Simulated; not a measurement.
# CO on a two-dimensional sheet of WSe₂ of the 1H type: a probe moved over the surface at fixed height, part 3 of 4

A grid of calculations on CO on a two-dimensional sheet of WSe₂ of the 1H type (12 atoms of substrate and one adsorbate in a 2 × 2 cell), to see where the energy is lowest and how it rises around there.

DFT PBE+D3(BJ), scalar-relativistic, plane waves, PAW. Earlier steps stand in the parts before.

### 9 Grid point (1/6, 4/6) of the map's two axes

The input, input.yaml:

```yaml
crystal:
  lattice:
    - [6.5715067598, 1.0e-10, 0.0]
    - [-3.28575338, 5.6910917951, 0.0]
    - [0.0, 0.0, 22.518709376]
  atoms:
    - { symbol: W, position: [0.0, 0.0, 0.2524280852] }
    - { symbol: W, position: [0.0, 0.5, 0.2524280852] }
    - { symbol: W, position: [0.5, 0.0, 0.2524280852] }
    - { symbol: W, position: [0.5, 0.5, 0.2524280852] }
    - { symbol: Se, position: [0.1666666667, 0.3333333333, 0.3272260969] }
    - { symbol: Se, position: [0.1666666667, 0.8333333333, 0.3272260969] }
    - { symbol: Se, position: [0.6666666667, 0.3333333333, 0.3272260969] }
    - { symbol: Se, position: [0.6666666667, 0.8333333333, 0.3272260969] }
    - { symbol: Se, position: [0.1666666667, 0.3333333333, 0.1776300734] }
    - { symbol: Se, position: [0.1666666667, 0.8333333333, 0.1776300734] }
    - { symbol: Se, position: [0.6666666667, 0.3333333333, 0.1776300734] }
    - { symbol: Se, position: [0.6666666667, 0.8333333333, 0.1776300734] }
    - { symbol: O, position: [0.25, 0.6666666667, 0.4915339148] }
    - { symbol: C, position: [0.25, 0.6666666667, 0.5426025609] }
basis:
  ecutwfc: 420
kpoints:
  mp_grid: { grid: [6, 6, 1] }
hamiltonian:
  xc: pbe
  pseudopotentials: { kind: paw, paw: { folder: soft_1 } }
  dispersion: d3bj
scf:
  occupations: { method: gaussian, width: 0.05 }
output:
  forces: true
  eigenvalues: true
efield:
  axis: 3
  dipole_correction: true
  ramp_width: 0.04
```

On the command line:

```sh
dft run input.yaml --threads 2 --pin off --max-ram 6144MiB --backend cpu --events-out ev --progress --plain --runs-dir out
```

The program printed:

```text
Warning: RAYON_NUM_THREADS=2 ignored (pool sized by the plan → 2); use --threads N
Engine: dft, x86_64-unknown-linux-gnu
Pseudopotentials: kind: paw
Pseudopotential: W, paw, valence charge 14, recommended cutoff 420 eV (normal), <dir>
Pseudopotential: Se, paw, valence charge 16, recommended cutoff 420 eV (normal), <dir>
Pseudopotential: O, paw, valence charge 6, recommended cutoff 420 eV (normal), <dir>
Pseudopotential: C, paw, valence charge 4, recommended cutoff 420 eV (normal), <dir>
Functional definition: PBE
  parameter kappa = 0.804
  parameter beta = 0.06672455060314922
  exchange = pbe_x(kappa = kappa, mu = beta*pi^2/3)
  correlation = pbe_c(beta = beta)
Crystal: 14 atoms, lattice volume = 842.178 Å³
Basis set: ecut = 420 eV, 16347 PW (Γ), exchange–correlation on 90×90×320 points (8 copies of the dense FFT grid, shifted against one another)
Bands: 117, of which v1, the nominal top of the filled ones, is band 97 counted from 1 (96 counted from 0)
Symmetry: 1 space group operations
Space group: P1 (ITA 1), of the structure as read, at distance tolerance 9.4e-5 Å
k-points: 20 of 36 (time reversal used)
Non-local potential: W, projectors of the file, l = 0: 3, l = 1: 2, l = 2: 2, l = 3: 1
Non-local potential: Se, projectors of the file, l = 0: 2, l = 1: 2, l = 2: 3, l = 3: 1
Non-local potential: O, projectors of the file, l = 0: 2, l = 1: 2, l = 2: 1
Non-local potential: C, projectors of the file, l = 0: 2, l = 1: 2, l = 2: 1
PAW form: soft (Blöchl's): semilocal exchange-correlation on the pseudo side does not see the compensation charge
PAW one-centre angular grid: W, 590 points (default); XC on 64 Gauss nodes
PAW one-centre angular grid: Se, 590 points (default); XC on 64 Gauss nodes
PAW one-centre angular grid: O, 110 points (default); XC on 64 Gauss nodes
PAW one-centre angular grid: C, 110 points (default); XC on 64 Gauss nodes
Initial wavefunctions: pseudopotential atomic-orbital guess
Functional: x = pbe(κ = 0.804, μ = 0.2195149727645171), c = pbe(β = 0.06672455060314922)
SCF iter   1: F=—  HF=-86125.726402 eV  |F-HF|=—  |Δ(HF+E_count)|=         —  Δρ=2.76e-2  dr2=6.76e0  ethr=3.10e-3  p=0.000 e·Å  D=1.51e-6 V/Å  ΔV_dip=-0.00 eV  dr2_dipole=1.85e-3  V_vac-E_F(+/−)=5.62/5.62 eV  ⟨swp⟩=8.5  Hψ=9761  notcnv=0  defer=2
efield: sawtooth ramp at fractional position 0.8401 (placed from the atoms, in the widest stretch of the axis that holds none; the zero of the levels goes with the place), width 0.0400; the density the first Hamiltonian is built on has a dipole p = 0.000 e·Å; the dipole correction subtracts the counter field D = 1.51e-6 V/Å, which shifts the + side's vacuum level by -0.00 eV against the − side's; the planar-averaged density in the ramp window peaks in size at 9.0e-6 e/Å³
preconditioner: auto → Resta (q_TF=auto, 2.136 Å⁻¹)  ε∞=2.7  [insulator: Δε(μ)=1.594 eV  Ē_g=8.879 eV  σ=0.050 eV  W_gap=1.00  n_scr=134 (ndim 8)  ℏωp=11.4 eV  f_vac=0.648  D(μ)=0.00/eV (n_scr^D=0)  ε∞_Penn≈2.7  vacuum switching on, ρ_ref=5.7e-3 e/Å³]
SCF iter   2: F=—  HF=-86124.150795 eV  |F-HF|=—  |Δ(HF+E_count)|=    1.58e0  Δρ=1.46e-2  dr2=1.39e0  ethr=3.10e-3  p=0.055 e·Å  D=1.18e-2 V/Å  ΔV_dip=-0.27 eV  dr2_dipole=1.01e-2  V_vac-E_F(+/−)=4.50/4.77 eV  ⟨swp⟩=2.2  Hψ=3644  notcnv=0  defer=287
SCF iter   3: F=—  HF=-86123.947871 eV  |F-HF|=—  |Δ(HF+E_count)|=   2.03e-1  Δρ=9.00e-3  dr2=7.29e-1  ethr=7.14e-4  p=-0.097 e·Å  D=-2.08e-2 V/Å  ΔV_dip=0.47 eV  dr2_dipole=2.12e-2  V_vac-E_F(+/−)=4.98/4.51 eV  ⟨swp⟩=2.3  Hψ=3665  notcnv=0  defer=279
SCF iter   4: F=—  HF=-86123.813237 eV  |F-HF|=—  |Δ(HF+E_count)|=   1.35e-1  Δρ=1.90e-3  dr2=5.81e-2  ethr=3.76e-4  p=-0.010 e·Å  D=-2.05e-3 V/Å  ΔV_dip=0.05 eV  dr2_dipole=8.64e-3  V_vac-E_F(+/−)=4.41/4.36 eV  ⟨swp⟩=3.2  Hψ=3612  notcnv=0  defer=277
SCF iter   5: F=—  HF=-86123.817859 eV  |F-HF|=—  |Δ(HF+E_count)|=   4.62e-3  Δρ=1.27e-3  dr2=8.31e-2  ethr=2.99e-5  p=-0.060 e·Å  D=-1.28e-2 V/Å  ΔV_dip=0.29 eV  dr2_dipole=1.81e-2  V_vac-E_F(+/−)=4.50/4.21 eV  ⟨swp⟩=2.1  Hψ=3217  notcnv=0  defer=291
SCF iter   6: F=—  HF=-86123.810275 eV  |F-HF|=—  |Δ(HF+E_count)|=   7.58e-3  Δρ=3.30e-4  dr2=1.28e-3  ethr=2.99e-5  p=-0.026 e·Å  D=-5.54e-3 V/Å  ΔV_dip=0.12 eV  dr2_dipole=7.50e-5  V_vac-E_F(+/−)=4.38/4.26 eV  ⟨swp⟩=2.1  Hψ=2729  notcnv=0  defer=291
SCF iter   7: F=—  HF=-86123.810588 eV  |F-HF|=—  |Δ(HF+E_count)|=   3.13e-4  Δρ=2.63e-4  dr2=1.69e-3  ethr=6.60e-7  p=-0.031 e·Å  D=-6.66e-3 V/Å  ΔV_dip=0.15 eV  dr2_dipole=8.81e-5  V_vac-E_F(+/−)=4.38/4.23 eV  ⟨swp⟩=3.0  Hψ=3673  notcnv=0  defer=295
SCF iter   8: F=—  HF=-86123.810421 eV  |F-HF|=—  |Δ(HF+E_count)|=   1.67e-4  Δρ=5.95e-5  dr2=5.38e-5  ethr=6.60e-7  p=-0.029 e·Å  D=-6.17e-3 V/Å  ΔV_dip=0.14 eV  dr2_dipole=2.05e-6  V_vac-E_F(+/−)=4.38/4.24 eV  ⟨swp⟩=2.0  Hψ=2670  notcnv=0  defer=295
SCF iter   9: F=—  HF=-86123.810182 eV  |F-HF|=—  |Δ(HF+E_count)|=   2.39e-4  Δρ=1.58e-5  dr2=2.62e-6  ethr=2.77e-8  p=-0.028 e·Å  D=-6.05e-3 V/Å  ΔV_dip=0.14 eV  dr2_dipole=1.91e-8  V_vac-E_F(+/−)=4.37/4.23 eV  ⟨swp⟩=2.6  Hψ=2923  notcnv=0  defer=295
SCF iter  10: F=—  HF=-86123.810183 eV  |F-HF|=—  |Δ(HF+E_count)|=   1.33e-6  Δρ=1.46e-5  dr2=5.47e-6  ethr=1.35e-9  p=-0.028 e·Å  D=-6.00e-3 V/Å  ΔV_dip=0.14 eV  dr2_dipole=4.21e-11  V_vac-E_F(+/−)=4.37/4.23 eV  ⟨swp⟩=3.0  Hψ=3424  notcnv=0  defer=295
SCF iter  11: F=—  HF=-86123.810183 eV  |F-HF|=—  |Δ(HF+E_count)|=   3.36e-7  Δρ=7.31e-6  dr2=1.32e-6  ethr=1.35e-9  p=-0.028 e·Å  D=-5.99e-3 V/Å  ΔV_dip=0.13 eV  dr2_dipole=4.13e-9  V_vac-E_F(+/−)=4.37/4.23 eV  ⟨swp⟩=2.0  Hψ=2656  notcnv=0  defer=295
SCF iter  12: F=—  HF=-86123.810183 eV  |F-HF|=—  |Δ(HF+E_count)|=   5.68e-8  Δρ=3.41e-6  dr2=2.06e-7  ethr=6.82e-10  p=-0.028 e·Å  D=-5.99e-3 V/Å  ΔV_dip=0.13 eV  dr2_dipole=8.22e-9  V_vac-E_F(+/−)=4.37/4.23 eV  ⟨swp⟩=2.0  Hψ=2674  notcnv=0  defer=295
SCF iter  13: F=-86123.810183 eV  HF=-86123.810183 eV  |F-HF|=6.01e-9  |Δ(HF+E_count)|=   2.64e-8  Δρ=6.59e-7  dr2=8.50e-9  ethr=5.15e-11  p=-0.028 e·Å  D=-5.98e-3 V/Å  ΔV_dip=0.13 eV  dr2_dipole=3.48e-10  V_vac-E_F(+/−)=4.37/4.23 eV  ⟨swp⟩=13.6  Hψ=11348  notcnv=0
SCF 1 converged in 13 iterations: F = -86123.810183 eV  dr2 = 8.50e-9
SCF converged after 13 iterations
Free energy (F): -86123.810183 eV
Harris-Foulkes:  -86123.810183 eV  (|F-HF|=6.01e-9)
Internal energy: -86123.810183 eV  (E = F + TS)
E sigma→0 (E₀):  -86123.810183 eV
Fermi energy:    0.999864 eV
Dipole field:    D = -0.005969 V/Å  (p = -0.027779 e·Å, saw-weighted, corrected)
Work function:   Φ+ = 4.3667 eV   Φ− = 4.2323 eV
Levels:          The Fermi level and band energies are counted from a zero that moves with the ramp; work functions are not
--- Per-component energies (eV) ---
  E_band       = -5759.438824
  E_kinetic    = 2819.778640
  E_local      = -203090.943492  (includes V_loc(G=0)·N_el)
  E_nonlocal   = -2856.334419
  E_hartree    = 100683.059146
  E_xc         = -1867.732849
  E_vxc        = -1794.364924  (∫ρ·V_xc dr)
  E_paw        = -51612.125413  (= ΣΔE_a)
  E_vpaw       = -2201.222899  (= ΣTr[D̂ρ^β])
  E_aug_tail   = -0.001695  (compensation charges beyond the density's cutoff)
  E_efield     = 0.000083  (sawtooth field / dipole correction)
  E_vefield    = -2.458908  (∫n·V_field dr)
  E_ewald      = 69804.624797
  E_disp       = -4.134980  (pairwise vdW)
  E_smearing   = -0.000000  (= −TS)
  E_closure    = 0.000000  (closes the sum)
  Σ components = -86123.810183   (vs F -86123.810183, Δ=0.00e0)
--- Forces (eV/Å), atoms counted from 1 ---
  atom   1  W      0.00192199    -0.00017842    -0.00188703
  atom   2  W      0.00163748     0.00247614     0.00598522
  atom   3  W     -0.00197224    -0.00211846     0.00406082
  atom   4  W     -0.00173008     0.00025748     0.00368160
  atom   5  Se     0.00017803    -0.00062243     0.01311070
  atom   6  Se    -0.00262754     0.00201628     0.01033786
  atom   7  Se     0.00061403     0.00017150     0.01028023
  atom   8  Se    -0.00021464    -0.00025149     0.01269988
  atom   9  Se     0.00009803     0.00054736    -0.00277998
  atom  10  Se     0.00036510    -0.00018644    -0.00341474
  atom  11  Se    -0.00004358     0.00001509    -0.00253534
  atom  12  Se    -0.00052391    -0.00041226    -0.00242108
  atom  13  O      0.00263241    -0.00205288     1.52063730
  atom  14  C     -0.00033517     0.00033859    -1.56774687
  max |Σ_I F_I| component: 8.57e-6 eV/Å
--- Band table (eV; the first three rows and the last of 20) ---
  k-point 0: bands = ["-73.8122", "-73.8024", "-73.8023", "-73.8007", "-47.3713", "-47.3711", "-47.3701", "-47.3698", "-47.3697", "-47.3693", "-47.3693", "-47.3693", "-47.3687", "-47.3679", "-47.3656", "-47.3650", "-47.3650", "-47.3648", "-47.3636", "-47.3633", "-47.3406", "-47.3405", "-47.3392", "-47.3390", "-47.3389", "-47.3386", "-47.3385", "-47.3379", "-47.3378", "-47.3375", "-47.3372", "-47.3370", "-47.3368", "-47.3365", "-47.3344", "-47.3343", "-47.3254", "-47.3237", "-47.3231", "-47.3223", "-47.3217", "-47.3210", "-47.3202", "-47.3181", "-38.1671", "-38.1664", "-38.1662", "-38.0694", "-38.0214", "-38.0212", "-38.0195", "-37.9874", "-37.9868", "-37.9868", "-37.9317", "-37.9317", "-23.8605", "-14.6379", "-13.3981", "-12.6200", "-12.6190", "-12.6180", "-12.4109", "-12.4100", "-12.4089", "-8.9762", "-6.4920", "-6.4920", "-6.2007", "-6.2003", "-6.1992", "-6.0698", "-4.9841", "-4.9836", "-4.9832", "-4.0293", "-4.0282", "-4.0271", "-3.9034", "-2.7875", "-2.7873", "-2.7872", "-2.1250", "-2.1250", "-2.0846", "-2.0382", "-2.0372", "-2.0350", "-0.9944", "-0.9944", "-0.8435", "-0.8432", "-0.8425", "-0.6978", "-0.6975", "-0.6974", "-0.2484", "2.6519", "2.6525", "2.6525", "2.9639", "2.9749", "2.9773", "3.0018", "3.0106", "3.1654", "3.1655", "3.3174", "3.3175", "3.8903", "3.8949", "3.8957", "4.3282", "4.5877", "4.5879", "4.5881", "4.6022"]
  k-point 1: bands = ["-73.8115", "-73.8028", "-73.8024", "-73.8008", "-47.3711", "-47.3710", "-47.3699", "-47.3697", "-47.3694", "-47.3693", "-47.3692", "-47.3691", "-47.3687", "-47.3677", "-47.3658", "-47.3653", "-47.3652", "-47.3651", "-47.3637", "-47.3635", "-47.3406", "-47.3405", "-47.3392", "-47.3391", "-47.3388", "-47.3386", "-47.3384", "-47.3379", "-47.3377", "-47.3375", "-47.3373", "-47.3370", "-47.3368", "-47.3366", "-47.3344", "-47.3343", "-47.3253", "-47.3237", "-47.3230", "-47.3224", "-47.3217", "-47.3210", "-47.3203", "-47.3182", "-38.1584", "-38.1577", "-38.1512", "-38.0662", "-38.0241", "-38.0214", "-38.0199", "-37.9961", "-37.9956", "-37.9833", "-37.9478", "-37.9354", "-23.8605", "-14.5328", "-13.3444", "-12.8043", "-12.6299", "-12.6288", "-12.4935", "-12.4090", "-12.4078", "-8.9761", "-6.4930", "-6.4923", "-6.0346", "-6.0337", "-5.9350", "-5.9332", "-4.9416", "-4.9412", "-4.7719", "-4.0709", "-3.9996", "-3.9982", "-3.9009", "-2.9030", "-2.9026", "-2.7003", "-2.4429", "-2.3027", "-2.0226", "-1.9922", "-1.9887", "-1.9876", "-1.5500", "-1.5496", "-1.1735", "-0.9927", "-0.9810", "-0.7671", "-0.4247", "-0.4245", "-0.2728", "2.5727", "2.5739", "2.5801", "2.6987", "2.8557", "2.9221", "2.9679", "2.9732", "2.9834", "3.0053", "3.1814", "3.3460", "3.7725", "3.9333", "3.9335", "4.2812", "4.2836", "4.5479", "4.5846", "4.9030"]
  k-point 2: bands = ["-73.8097", "-73.8045", "-73.8024", "-73.8010", "-47.3709", "-47.3705", "-47.3697", "-47.3694", "-47.3693", "-47.3690", "-47.3689", "-47.3684", "-47.3683", "-47.3673", "-47.3663", "-47.3661", "-47.3658", "-47.3656", "-47.3642", "-47.3638", "-47.3405", "-47.3405", "-47.3392", "-47.3390", "-47.3386", "-47.3384", "-47.3383", "-47.3379", "-47.3378", "-47.3375", "-47.3374", "-47.3371", "-47.3369", "-47.3367", "-47.3345", "-47.3344", "-47.3252", "-47.3237", "-47.3229", "-47.3223", "-47.3219", "-47.3211", "-47.3204", "-47.3182", "-38.1376", "-38.1368", "-38.1088", "-38.0573", "-38.0329", "-38.0214", "-38.0200", "-38.0175", "-38.0169", "-37.9914", "-37.9733", "-37.9456", "-23.8605", "-14.2313", "-13.2541", "-13.1908", "-12.7049", "-12.6502", "-12.6491", "-12.4059", "-12.4048", "-8.9759", "-6.4947", "-6.4928", "-5.6217", "-5.6208", "-5.5567", "-5.2955", "-4.8409", "-4.8402", "-4.2685", "-4.2096", "-3.9334", "-3.9281", "-3.8930", "-3.2093", "-3.1568", "-3.1557", "-2.8081", "-2.5052", "-2.5047", "-2.4475", "-1.8642", "-1.8636", "-1.8362", "-1.7398", "-1.5919", "-1.1622", "-1.0842", "-0.9926", "-0.4310", "-0.3418", "-0.3415", "2.2546", "2.3032", "2.3540", "2.3569", "2.5003", "2.7275", "2.8760", "2.9285", "2.9823", "3.0204", "3.0255", "3.3709", "3.3744", "3.4149", "3.7477", "4.4110", "4.5677", "4.5718", "5.0009", "5.3227"]
  k-point 19: bands = ["-73.8074", "-73.8067", "-73.8023", "-73.8011", "-47.3706", "-47.3702", "-47.3698", "-47.3696", "-47.3693", "-47.3690", "-47.3685", "-47.3681", "-47.3673", "-47.3673", "-47.3669", "-47.3661", "-47.3661", "-47.3660", "-47.3645", "-47.3642", "-47.3405", "-47.3404", "-47.3392", "-47.3391", "-47.3384", "-47.3383", "-47.3381", "-47.3379", "-47.3378", "-47.3377", "-47.3374", "-47.3373", "-47.3371", "-47.3365", "-47.3345", "-47.3344", "-47.3250", "-47.3238", "-47.3226", "-47.3225", "-47.3217", "-47.3215", "-47.3203", "-47.3183", "-38.1237", "-38.1229", "-38.0508", "-38.0501", "-38.0456", "-38.0446", "-38.0318", "-38.0309", "-38.0213", "-38.0201", "-37.9598", "-37.9591", "-23.8605", "-13.7773", "-13.7772", "-12.9620", "-12.9618", "-12.6597", "-12.6596", "-12.4039", "-12.4038", "-8.9757", "-6.4956", "-6.4930", "-5.3381", "-5.3381", "-5.0874", "-5.0867", "-4.7785", "-4.7781", "-4.0766", "-4.0762", "-3.9071", "-3.8718", "-3.8619", "-3.4843", "-3.4799", "-3.2947", "-3.2939", "-3.0199", "-3.0197", "-2.0576", "-2.0572", "-1.7921", "-1.7904", "-1.5372", "-1.5352", "-1.3544", "-1.3541", "-0.8016", "-0.8010", "-0.3309", "-0.3307", "2.0744", "2.0834", "2.2428", "2.2462", "2.5991", "2.5995", "2.9016", "2.9670", "2.9726", "2.9796", "3.0398", "3.0414", "3.0974", "3.1017", "4.1420", "4.1424", "4.7639", "4.7657", "5.4356", "5.6688"]
```

It took 39 s on 2 threads of AMD EPYC 9R45 (Zen 5), shared host; peak memory 2.2 GiB.

From the log: gap on the mesh 1.65 eV; ionisation potential 5.19 eV (top face), 5.06 eV (bottom face); electron affinity 3.54 eV (top face), 3.41 eV (bottom face); dipole along +c -0.028 e·Å per cell.

(Part 3 of 4 ends here.)
